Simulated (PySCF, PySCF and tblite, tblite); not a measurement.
# C6H13N: a path driven as pyramidal inversion, and NMR exchange, part 2 of 2

PySCF and tblite. Atoms count from 0. Earlier steps stand in the parts before.

## Step 7: Shieldings, saddle of leg 1: PBE0/pcSseg-1

What the job is given:

```
{"job": {"kind": "nmr", "xc": "PBE0", "basis": "pcSseg-1", "pop": false}, "charge": 0, "multiplicity": 1}
C     -1.961065    -0.897222     1.012081
C     -1.374555    -0.215525    -0.226037
C     -2.288570     0.919275    -0.692397
C     -0.009191     0.320753     0.086261
C      1.109235    -0.051419    -0.511755
C      2.479247     0.474437    -0.172531
N      3.384140    -0.583212     0.175293
H     -2.054685    -0.184002     1.828493
H     -2.946963    -1.301616     0.792948
H     -1.316836    -1.710884     1.337756
H     -1.291334    -0.954982    -1.029571
H     -1.876091     1.399684    -1.576839
H     -3.277590     0.536328    -0.934746
H     -2.391445     1.668468     0.089990
H      0.020710     1.076307     0.862150
H      1.092190    -0.812967    -1.280743
H      2.391465     1.207516     0.644818
H      2.888032     0.994751    -1.044217
H      3.237255    -1.097633     1.017592
H      4.186052    -0.788056    -0.378547
```

What it wrote:

```text
coarse grid: 15640 points
cycle   1  E = -290.6884720567  dE =  6.499e-01  |g| = 4.964e-01  |ddm| = 3.752e+00
cycle   2  E = -290.6798678215  dE =  8.604e-03  |g| = 5.509e-01  |ddm| = 9.035e-01
cycle   3  E = -290.7525874864  dE = -7.272e-02  |g| = 4.267e-02  |ddm| = 4.801e-01
cycle   4  E = -290.7528148592  dE = -2.274e-04  |g| = 2.762e-02  |ddm| = 6.060e-02
cycle   5  E = -290.7529836209  dE = -1.688e-04  |g| = 6.327e-03  |ddm| = 2.506e-02
cycle   6  E = -290.7529917103  dE = -8.089e-06  |g| = 2.616e-03  |ddm| = 6.851e-03
final grid: 148080 points
cycle   7  E = -290.7936210720  dE = -3.989e-05  |g| = 1.037e-02  |ddm| = 3.233e-02
cycle   8  E = -290.7936079038  dE =  1.317e-05  |g| = 1.294e-02  |ddm| = 1.865e-02
cycle   9  E = -290.7936464805  dE = -3.858e-05  |g| = 1.625e-03  |ddm| = 1.042e-02
cycle  10  E = -290.7936471377  dE = -6.572e-07  |g| = 2.709e-04  |ddm| = 1.586e-03
cycle  11  E = -290.7936471531  dE = -1.546e-08  |g| = 1.163e-04  |ddm| = 3.251e-04
cycle  12  E = -290.7936471562  dE = -3.057e-09  |g| = 2.087e-05  |ddm| = 1.162e-04
cycle  13  E = -290.7936471563  dE = -9.527e-11  |g| = 4.213e-06  |ddm| = 2.528e-05
converged SCF energy = -290.7936471563

GIAO shielding tensors (ppm)
atom      isotropic    diamagn.    paramagn.     s11        s22        s33       span
  0 C      161.127     247.957     -86.830    144.925    153.276    185.180     40.255
  1 C      148.736     244.828     -96.092    140.715    144.318    161.174     20.459
  2 C      161.318     247.559     -86.241    145.298    153.155    185.502     40.204
  3 C       43.785     258.755    -214.969    -66.601     65.224    132.734    199.335
  4 C       45.328     255.555    -210.227    -60.561     67.348    129.198    189.760
  5 C      137.389     245.157    -107.768    112.385    143.274    156.508     44.123
  6 N      251.802     315.895     -64.093    190.488    275.978    288.940     98.452
  7 H       30.896      31.080      -0.185     27.961     29.047     35.679      7.719
  8 H       30.607      30.018       0.588     26.601     28.034     37.185     10.584
  9 H       30.573      31.025      -0.452     26.350     28.834     36.534     10.184
 10 H       29.613      33.606      -3.992     27.202     28.039     33.598      6.396
 11 H       30.637      30.449       0.188     26.389     28.734     36.789     10.401
 12 H       30.627      29.653       0.974     26.580     28.066     37.235     10.654
 13 H       30.930      30.715       0.215     27.870     29.130     35.789      7.918
 14 H       26.341      35.582      -9.241     22.805     25.804     30.414      7.609
 15 H       25.914      34.672      -8.758     22.378     25.474     29.890      7.512
 16 H       28.067      30.232      -2.165     22.414     29.100     32.687     10.273
 17 H       28.218      29.443      -1.225     23.620     28.591     32.443      8.822
 18 H       31.665      31.713      -0.048     24.088     29.410     41.497     17.409
 19 H       30.843      29.768       1.075     23.800     26.449     42.280     18.480
```

It took 37 s on 1 thread of Arm Neoverse N1, shared host; peak memory 0.86 GiB.

Key values: HOMO -6.05 eV, LUMO 0.75 eV; dipole 0.47 D.

## Step 8: Shieldings, end: PBE0/pcSseg-1

What the job is given:

```
{"job": {"kind": "nmr", "xc": "PBE0", "basis": "pcSseg-1", "pop": false}, "charge": 0, "multiplicity": 1}
C     -1.944305    -0.893956     1.034900
C     -1.377439    -0.214611    -0.213766
C     -2.289134     0.931033    -0.657079
C     -0.000779     0.306012     0.072092
C      1.099810    -0.086575    -0.545231
C      2.474188     0.428789    -0.247916
N      3.366918    -0.695133     0.014545
H     -2.005590    -0.184437     1.857710
H     -2.942084    -1.279913     0.837923
H     -1.306642    -1.720984     1.339302
H     -1.317918    -0.952330    -1.020608
H     -1.891828     1.408647    -1.549829
H     -3.286997     0.558402    -0.877656
H     -2.366924     1.679534     0.128879
H      0.051633     1.064746     0.843923
H      1.063922    -0.849368    -1.310449
H      2.426880     1.155808     0.580966
H      2.864724     0.948316    -1.130909
H      3.040844    -1.212796     0.824385
H      4.304562    -0.363741     0.213599
```

What it wrote:

```text
coarse grid: 15640 points
cycle   1  E = -290.6982011137  dE =  6.154e-01  |g| = 4.866e-01  |ddm| = 3.740e+00
cycle   2  E = -290.6910639308  dE =  7.137e-03  |g| = 5.340e-01  |ddm| = 8.887e-01
cycle   3  E = -290.7602725814  dE = -6.921e-02  |g| = 4.617e-02  |ddm| = 4.680e-01
cycle   4  E = -290.7605775023  dE = -3.049e-04  |g| = 2.507e-02  |ddm| = 5.458e-02
cycle   5  E = -290.7607123574  dE = -1.349e-04  |g| = 5.941e-03  |ddm| = 2.256e-02
cycle   6  E = -290.7607186756  dE = -6.318e-06  |g| = 2.974e-03  |ddm| = 6.314e-03
final grid: 148080 points
cycle   7  E = -290.8007343114  dE = -3.924e-05  |g| = 1.068e-02  |ddm| = 3.307e-02
cycle   8  E = -290.8007168097  dE =  1.750e-05  |g| = 1.382e-02  |ddm| = 1.951e-02
cycle   9  E = -290.8007615108  dE = -4.470e-05  |g| = 1.909e-03  |ddm| = 1.123e-02
cycle  10  E = -290.8007624333  dE = -9.226e-07  |g| = 2.478e-04  |ddm| = 1.787e-03
cycle  11  E = -290.8007624458  dE = -1.249e-08  |g| = 1.133e-04  |ddm| = 2.971e-04
cycle  12  E = -290.8007624487  dE = -2.832e-09  |g| = 2.087e-05  |ddm| = 1.063e-04
cycle  13  E = -290.8007624488  dE = -9.527e-11  |g| = 4.350e-06  |ddm| = 2.402e-05
converged SCF energy = -290.8007624488

GIAO shielding tensors (ppm)
atom      isotropic    diamagn.    paramagn.     s11        s22        s33       span
  0 C      161.081     247.931     -86.850    144.568    153.505    185.171     40.603
  1 C      148.678     244.916     -96.238    141.141    143.732    161.161     20.019
  2 C      161.584     247.515     -85.932    145.988    153.220    185.543     39.555
  3 C       39.921     258.723    -218.802    -73.580     62.203    131.139    204.718
  4 C       48.817     255.099    -206.282    -57.856     67.069    137.239    195.095
  5 C      134.970     247.401    -112.431    119.633    135.322    149.954     30.321
  6 N      229.352     312.190     -82.838    185.533    238.884    263.641     78.108
  7 H       30.895      31.063      -0.168     27.955     29.042     35.687      7.732
  8 H       30.599      29.944       0.655     26.581     28.046     37.169     10.587
  9 H       30.597      30.941      -0.344     26.387     28.815     36.590     10.203
 10 H       29.557      33.459      -3.902     27.141     27.979     33.552      6.410
 11 H       30.595      30.362       0.233     26.332     28.647     36.805     10.473
 12 H       30.609      29.577       1.032     26.571     28.044     37.211     10.640
 13 H       30.923      30.695       0.228     27.835     29.146     35.788      7.953
 14 H       26.114      35.619      -9.506     22.516     25.644     30.180      7.664
 15 H       25.690      34.162      -8.472     22.404     25.130     29.535      7.131
 16 H       28.172      31.950      -3.779     23.666     28.258     32.592      8.926
 17 H       28.143      29.419      -1.275     23.985     27.785     32.659      8.675
 18 H       31.539      31.452       0.088     25.006     30.390     39.223     14.217
 19 H       31.001      27.787       3.214     23.713     27.597     41.692     17.979
```

Wall time 37 s (1 thread of Arm Neoverse N1, shared host); peak memory 0.86 GiB.

This run: HOMO -6.71 eV, LUMO 0.56 eV; dipole 1.25 D.

## Step 9: The path in numbers

What the job is given:

```
{"job": {"smiles": "CC(C)/C=C/CN", "charge": 0, "mult": 1, "motion": "inversion", "what": "nitrogen", "atoms": [6], "drives": [{"terms": [["t", [19, 5, 18, 6], 0.3333333333333333], ["t", [5, 18, 19, 6], 0.3333333333333333], ["t", [18, 19, 5, 6], 0.3333333333333333]], "neg": true, "n": 8}], "study": "path", "level": {"kind": "nmr", "xc": "PBE0", "basis": "pcSseg-1"}, "fields": [300, 360, 800], "first": 0, "seed": 801, "kind": "path"}, "charge": 0, "multiplicity": 1}
C     -1.887101    -0.940782     1.004334
C     -1.324578    -0.221992    -0.223920
C     -2.263221     0.905438    -0.658327
C      0.031333     0.336726     0.087977
C      1.149137     0.017529    -0.542115
C      2.509576     0.551555    -0.192070
N      3.423873    -0.468440     0.311765
H     -1.989379    -0.246204     1.835582
H     -2.866023    -1.360680     0.783674
H     -1.225081    -1.748205     1.310022
H     -1.234715    -0.942105    -1.044432
H     -1.865979     1.413522    -1.534253
H     -3.246141     0.508928    -0.903162
H     -2.374898     1.634457     0.141624
H      0.055438     1.063392     0.890756
H      1.132118    -0.713364    -1.342699
H      2.424483     1.326442     0.573894
H      2.975781     0.992803    -1.079436
H      3.032841    -0.895733     1.145744
H      3.537388    -1.202611    -0.380602
```

What it wrote:

```text
stationary points (kcal/mol above the start)
  n  kind          group   xTB      DFT    lowest mode
  0  minimum      C1       0.00     0.00      34.5
  1  saddle       C1       6.56     4.79    -774.7
  2  minimum      C1       1.21     0.29      35.5

GFN2-xTB energies: T/K, barrier G, reaction G (kcal/mol), k forward, k back (1/s)
 150.00     5.14     1.04   1.02e+05   3.34e+06
 200.00     5.10     1.04   1.12e+07   1.52e+08
 250.00     5.06     1.03   1.98e+08   1.58e+09
 298.15     5.01     1.03   1.31e+09    7.4e+09
 350.00     4.97     1.02   5.74e+09   2.48e+10
 400.00     4.93     1.01   1.68e+10   5.98e+10
 500.00     4.87     0.99   7.78e+10   2.11e+11

PBE0/pcSseg-1 + D3(BJ) energies: T/K, barrier G, reaction G (kcal/mol), k forward, k back (1/s)
 150.00     3.36     0.13   3.93e+07   6.03e+07
 200.00     3.32     0.12   9.71e+08   1.33e+09
 250.00     3.28     0.12   7.05e+09   8.97e+09
 298.15     3.24     0.11   2.62e+10   3.17e+10
 350.00     3.20     0.10   7.37e+10   8.56e+10
 400.00     3.16     0.10   1.57e+11   1.77e+11
 500.00     3.09     0.08   4.65e+11   5.02e+11
```

Barriers by level (kcal/mol; entropies in cal/(mol K)). Zero-point and thermal terms come from xTB in every row. ΔG‡ leaves symmetry out; the rate counts one path; effective ΔG‡, where given, is the barrier that would give that rate by Eyring's equation alone:

| level | ΔE‡ | with zero-point | ΔH‡ | ΔS‡ | ΔG‡ (298 K) | ΔE of reaction | k at 298 K (1/s) | effective ΔG‡ |
| --- | --- | --- | --- | --- | --- | --- | --- | --- |
| GFN2-xTB | 6.56 | 5.19 | 5.29 | 0.9 | 5.01 | 1.21 | 1.3e+09 | 5.01 |
| PBE0/pcSseg-1 + D3(BJ) | 4.79 | 3.42 | 3.52 | 0.9 | 3.24 | 0.29 | 2.6e+10 | 3.24 |

Sites that the driver pairs across this motion, and where their lines would merge (no couplings; faster rotations or exchange between molecules can average them sooner):

| nucleus | sites: shielding (ppm) | proton frequency (MHz) | spread (Hz) | coalescence (K) | lines at 298 K |
| --- | --- | --- | --- | --- | --- |
| ¹⁵N | N6: 220.7; N6 (end): 229.4 | 800 | 706 | 79 | – |
| ¹H | H16: 28.66; H16 (end): 28.17 | 800 | 391 | 77 | – |
| ¹³C | C4: 47.3; C4 (end): 48.8 | 800 | 313 | 76 | – |
| ¹³C | C3: 41.4; C3 (end): 39.9 | 800 | 294 | 76 | – |
| ¹H | H15: 26.02; H15 (end): 25.69 | 800 | 268 | 76 | – |
| ¹H | H17: 28.31; H17 (end): 28.14 | 800 | 131 | 73 | – |
| ¹³C | C5: 135.5; C5 (end): 135.0 | 800 | 113 | 73 | – |
| ¹H | H14: 26.25; H14 (end): 26.11 | 800 | 105 | 73 | – |

Rows that set an atom against itself at the end compare its shielding in the two forms.

## Step 10: Results

This closing draws on all 2 parts.

```
                        quantity                             value
barrier (PBE0/pcSseg-1 + D3(BJ))  ΔE‡ 4.8, ΔG‡(298 K) 3.2 kcal/mol
              barrier (GFN2-xTB)                  ΔE‡ 6.6 kcal/mol
                   rate at 298 K                       2.6e+10 s⁻¹
                 end of the path       0.3 kcal/mol from the start
```

DFT puts the top 4.8 kcal/mol above the start (xTB: 6.6); the rate from the DFT barrier is 2.6e+10 s⁻¹ at 298 K. An error of 1.4 kcal/mol changes that rate tenfold. The moving atom is hydrogen and the barrier is narrow, so tunnelling, which is left out, should speed the exchange.
